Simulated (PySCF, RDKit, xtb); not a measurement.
# Solving CH4FGe−, step by step, part 4 of 4

Only the formula CH4FGe− is given (charge -1). Aim: find the structure of lowest free energy at 298.15 K, then its properties.

xtb, the unnamed code and PySCF; isolated molecules.

## Step 17: The triplet at the same geometry (PBE0/def2-TZVPD)

run.py

```python
from pyscf import gto, dft

mol = gto.M(
    atom='''
C        0.137194      -0.376452       1.030712
F       -1.562385      -0.640394      -1.297576
Ge       0.247861      -0.217944      -1.003699
H        0.992855       0.152546       1.489051
H        0.181210      -1.430285       1.352417
H       -0.792861       0.069949       1.420356
H        0.001381       1.392447      -0.976135
''',
    max_memory=3720,
    basis='def2-tzvpd',
    spin=2,
    verbose=3,
    charge=-1,
)

myscf = dft.UKS(mol)
myscf.xc = 'pbe0'
myscf = myscf.density_fit(auxbasis='def2-universal-jkfit')
myscf.conv_tol = 1e-09
myscf.max_cycle = 100
myscf.grids.level = 3
myscf.kernel()
if not myscf.converged:
    myscf = myscf.newton().run(myscf.mo_coeff, myscf.mo_occ)
for _ in range(3):
    mo, _, stable, _ = myscf.stability(return_status=True)
    if stable:
        break
    myscf.kernel(myscf.make_rdm1(mo, myscf.mo_occ))

e_tot = myscf.e_tot
print('E = %.10f Eh' % e_tot)
```

Run with:

```sh
$ OMP_NUM_THREADS=2 python run.py
```

Log:

```text
<dir> SyntaxWarning: invalid escape sequence '\W'
  S = {(paw_set(r)[0], bool(re.search(r"spin_orbit\W+true|paw_fr", str((r.get("files") or {}).get("input") or "")) or re.search("(?i)spin.orbit\W+(value\W+)?(true|yes)|value\W+spin-orbit", json.dumps(r.get("inputs"), default=str)))) for r in records}

WARN: HOMO -0.0407844694378564 >= LUMO -0.214330952030046

WARN: HOMO 0.139013952802452 >= LUMO 0.106267408726998

WARN: HOMO 0.105784744736124 >= LUMO 0.0565462159864722

WARN: HOMO 0.0973274480433841 >= LUMO 0.047623570647545

WARN: HOMO 0.0901729124356899 >= LUMO 0.045474434137347

WARN: HOMO 0.092366623926212 >= LUMO 0.0495674132208492

WARN: HOMO 0.0917948032163495 >= LUMO 0.0495067093957502

WARN: HOMO 0.0908716332175158 >= LUMO 0.0481887735941058

WARN: HOMO 0.0907240642744793 >= LUMO 0.0477301103546992

WARN: HOMO 0.0900858121772897 >= LUMO 0.0465086960526548

WARN: HOMO 0.0896363387158042 >= LUMO 0.0455050372176729

WARN: HOMO 0.0889064215450632 >= LUMO 0.0440418396369893

WARN: HOMO 0.0889582523215994 >= LUMO 0.043835552351446

WARN: HOMO 0.0890119581198315 >= LUMO 0.0437311672155261

WARN: HOMO 0.0889152041713002 >= LUMO 0.04365724145147

WARN: HOMO 0.0889382783210551 >= LUMO 0.0436638824101081

WARN: HOMO 0.0889263213180889 >= LUMO 0.0436513531465863

WARN: HOMO 0.0889240520116176 >= LUMO 0.0436514956452001

WARN: HOMO 0.0889242581025865 >= LUMO 0.0436517819197064

converged SCF energy = -2216.95523912037  <S^2> = 2.0026251  2S+1 = 3.0017496
<class 'pyscf.df.df_jk.DFUKS'> wavefunction is stable in the internal stability analysis
E = -2216.9552391204 Eh
```

Wall time 4.7 min (2 threads of Arm Neoverse V1, shared host); peak memory 0.7 GiB.

## Step 18: Stability of the closed-shell solution (PBE0/def2-SVP)

start.xyz

```xyz
7

C      0.137194    -0.376452     1.030712
F     -1.562385    -0.640394    -1.297576
Ge     0.247861    -0.217944    -1.003699
H      0.992855     0.152546     1.489051
H      0.181210    -1.430285     1.352417
H     -0.792861     0.069949     1.420356
H      0.001381     1.392447    -0.976135
```

run.py

```python
from pyscf import gto, dft

molecule = gto.Mole()
molecule.atom = 'start.xyz'
molecule.charge = -1
molecule.verbose = 3
molecule.basis = 'def2-svp'
molecule.max_memory = 3720
molecule.build()

myscf = dft.RKS(molecule)
myscf.xc = 'pbe0'
myscf = myscf.density_fit(auxbasis='def2-universal-jkfit')
myscf.grids.level = 3
myscf.max_cycle = 100
myscf.kernel()
if not myscf.converged:
    myscf = myscf.newton().run(myscf.mo_coeff, myscf.mo_occ)

e_tot = myscf.e_tot
print('E(%s) = %.9f' % ('PBE0', e_tot))
mo_i, mo_e, stable_i, stable_e = myscf.stability(internal=True, external=True, return_status=True)
print('stable: internal', stable_i, 'external', stable_e)
```

Run with:

```sh
$ OMP_NUM_THREADS=2 python run.py
```

Log:

```text
<dir> SyntaxWarning: invalid escape sequence '\W'
  S = {(paw_set(r)[0], bool(re.search(r"spin_orbit\W+true|paw_fr", str((r.get("files") or {}).get("input") or "")) or re.search("(?i)spin.orbit\W+(value\W+)?(true|yes)|value\W+spin-orbit", json.dumps(r.get("inputs"), default=str)))) for r in records}
converged SCF energy = -2216.62373244927
E(PBE0) = -2216.623732449
<class 'pyscf.df.df_jk.DFRKS'> wavefunction is stable in the internal stability analysis
<class 'pyscf.df.df_jk.DFRKS'> wavefunction is stable in the real -> complex stability analysis
<class 'pyscf.df.df_jk.DFRKS'> wavefunction is stable in the RHF/RKS -> UHF/UKS stability analysis
stable: internal True external True
```

It took 76 s on 2 threads of Arm Neoverse V1, shared host; peak memory 0.46 GiB.

## Step 19: Summary of results

This closing draws on all 4 parts.

```
                                           quantity                                                                                                                  value
                             lowest structure found                                                                                                [CH3][GeH-][F], singlet
                                      next finalist                                                                    [CH2-][GeH2][F], singlet, 20.9 kcal/mol higher in G
          share at equilibrium, among the finalists                                                                                                                100.0 %
                                             funnel  20 starts, 10 minima at GFN2-xTB from these starts (12 with those found later), 7 screening runs, 3 relaxed, 2 ranked
             lowest excitation (TD-B3LYP/def2-SVPD)                                                                                                    3.81 eV (f = 0.057)
       strongest of the states computed, same level                                                                                                    4.40 eV (f = 0.151)
lowest triplet excitation, same level, Tamm-Dancoff                                                                                                                3.35 eV
```

What this shows: `[CH3][GeH-][F]` comes out lowest. The margin of 20.9 kcal/mol over the next finalist is beyond the usual error of the last level; it says nothing of structures that weren't ranked. GFN2-xTB, r2SCAN-D4/def2-SVPD, PBE0-D4/def2-SVPD, HF/def2-SVPD and MP2/def2-SVPD already put its bonding pattern lowest among the structures in one piece; HF/STO-3G favours the singlet F[CH2][GeH2-] (c173a, not a finalist). In an anion, excitations above the detachment energy lie in the continuum and hang on the basis, so they needn't be bound states. Lowest found is not proven lowest: the search is finite, and each finalist counts with one conformer. Patterns outside the rules of the enumeration were met only by chance.
